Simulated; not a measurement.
# C4H6F4: the cost of one run

Program: an electronic-structure code, Gaussian basis. Level of theory: the settings change from run to run. These are calculated values, not measurements.

## Step 1: The molecule

The structure was relaxed beforehand with PBE0-D4 in a triple-zeta def2 set.

SMILES `CC(F)C(F)(F)CF`, 14 atoms, charge 0, spin multiplicity 1.

Atoms are counted from 1 here; the program's logs count them from 0.

Bond lengths: C1–C2 1.504 Å, C1–H9 1.090 Å, C1–H10 1.090 Å, C1–H11 1.091 Å, C2–F3 1.385 Å, C2–C4 1.523 Å, C2–H12 1.094 Å, C4–F5 1.359 Å, C4–F6 1.358 Å, C4–C7 1.514 Å, C7–F8 1.373 Å, C7–H13 1.093 Å, C7–H14 1.091 Å. Angles: C2–C1–H9 110.6°, C2–C1–H10 109.4°, C2–C1–H11 110.2°, H9–C1–H10 109.0°, H9–C1–H11 109.0°, H10–C1–H11 108.6°, C1–C2–F3 109.8°, C1–C2–C4 113.2°, C1–C2–H12 111.7°, F3–C2–C4 107.1°, F3–C2–H12 107.5°, C4–C2–H12 107.2°, C2–C4–F5 107.7°, C2–C4–F6 110.5°, C2–C4–C7 114.8°, F5–C4–F6 107.3°, F5–C4–C7 109.6°, F6–C4–C7 106.8° and more.

## Step 2: wB97X/6-31G*

in.yaml reads:

```yaml
crystal:
  periodic: [false, false, false]
  atoms:
    - {symbol: C, position_ang: [-1.803428, -0.402801, -0.616034]}
    - {symbol: C, position_ang: [-0.327170, -0.588018, -0.395128]}
    - {symbol: F, position_ang: [0.332177, -0.601511, -1.612745]}
    - {symbol: C, position_ang: [0.299228, 0.520633, 0.441033]}
    - {symbol: F, position_ang: [-0.274266, 0.483959, 1.672178]}
    - {symbol: F, position_ang: [0.021116, 1.736364, -0.096970]}
    - {symbol: C, position_ang: [1.804626, 0.438551, 0.580105]}
    - {symbol: F, position_ang: [2.153379, -0.777660, 1.112129]}
    - {symbol: H, position_ang: [-1.998554, 0.538051, -1.131277]}
    - {symbol: H, position_ang: [-2.185768, -1.225451, -1.220855]}
    - {symbol: H, position_ang: [-2.329147, -0.399117, 0.339684]}
    - {symbol: H, position_ang: [-0.108944, -1.535053, 0.107067]}
    - {symbol: H, position_ang: [2.136829, 1.234110, 1.251733]}
    - {symbol: H, position_ang: [2.267123, 0.548644, -0.402019]}
basis:
  gaussian: {orbitals: "6-31G*"}
hamiltonian: {xc: {name: wB97X}}
output: {forces: true}
```

Started as:

```console
> dft run in.yaml --threads 2 --pin off --events-out ev --progress --plain --max-ram 32768MiB --backend cpu
```

**Question.** How long does this run take on 2 threads of AMD EPYC 7R13, shared host, and how much memory does it need?

About 8 s, with a peak of 0.48 GiB.
